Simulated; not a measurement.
CH5AlSe2, SMILES [CH3][Al]([SeH])[SeH]: vertical energies of changing the electron count, run with the Python package of the program (0.2.0).

`ip_ch5alse2.py`
```python
'''Removing and adding an electron on CH5AlSe2 at fixed geometry.'''

import dft


def energy(molecule, charge=0, unpaired=0):
    calc = molecule.calculation().basis(gaussian='def2-SVPD').functional('R2SCAN0')
    if charge:
        calc = calc.charge(charge)
    if unpaired:
        calc = calc.spin('collinear', total=unpaired)
    report = calc.run(threads=1).report
    if report['published_state_doubts']:
        print('  doubts:', report['published_state_doubts'])
    return report['free_energy_ev']


def main() -> None:
    mol = (
        dft.Crystal.molecule()
        .atom('C', [0.2065, 1.1151, -1.0061])
        .atom('Al', [-0.158, -0.5726, -0.085])
        .atom('Se', [1.6348, -2.0953, 0.2398])
        .atom('Se', [-2.2742, -1.1065, 0.7197])
        .atom('H', [-0.4759, 1.2023, -1.9431])
        .atom('H', [-0.1007, 2.0135, -0.3395])
        .atom('H', [1.2527, 1.2369, -1.3049])
        .atom('H', [2.0318, -1.4109, 1.5912])
        .atom('H', [-2.0285, -0.4289, 2.1107])
    )

    # total-energy differences at one geometry
    parent = energy(mol, 0, 0)
    cation = energy(mol, 1, 1)
    print(f'E(N)   = {parent:.5f} eV')
    print(f'E(N-1) = {cation:.5f} eV  (1 unpaired)')
    print(f'vertical ionisation energy {cation - parent:.3f} eV')
    anion = energy(mol, -1, 1)
    print(f'E(N+1) = {anion:.5f} eV  (1 unpaired)')
    print(f'vertical electron affinity {parent - anion:.3f} eV' + ('' if anion < parent else ' (unbound in this basis)'))
    print(f'fundamental gap IP - EA = {cation + anion - 2 * parent:.3f} eV')


if __name__ == '__main__':
    main()
```

What does it cost to change the electron count at this fixed geometry?

At this unrelaxed geometry removing an electron costs 8.64 eV and adding one releases 0.62 eV.

What the script printed:

```console
$ python ip_ch5alse2.py
E(N)   = -138395.79406 eV
E(N-1) = -138387.14969 eV  (1 unpaired)
vertical ionisation energy 8.644 eV
E(N+1) = -138396.41376 eV  (1 unpaired)
vertical electron affinity 0.620 eV
fundamental gap IP - EA = 8.025 eV
```

What to keep in mind:
- Total energies depend on the basis set; only differences at equal settings carry meaning.
- The geometry is a force-field or estimated start, not a minimum of this method, and the basis set is short of its limit. All parts are taken at fixed geometry, without zero-point energy. At an unrelaxed start these energies can be a whole eV from those at the minimum, and a small affinity can change sign.
- Wall time of the script: 2.6 min on 1 thread of Arm Neoverse V1, with other jobs on the host, peak memory 0.8 GiB.
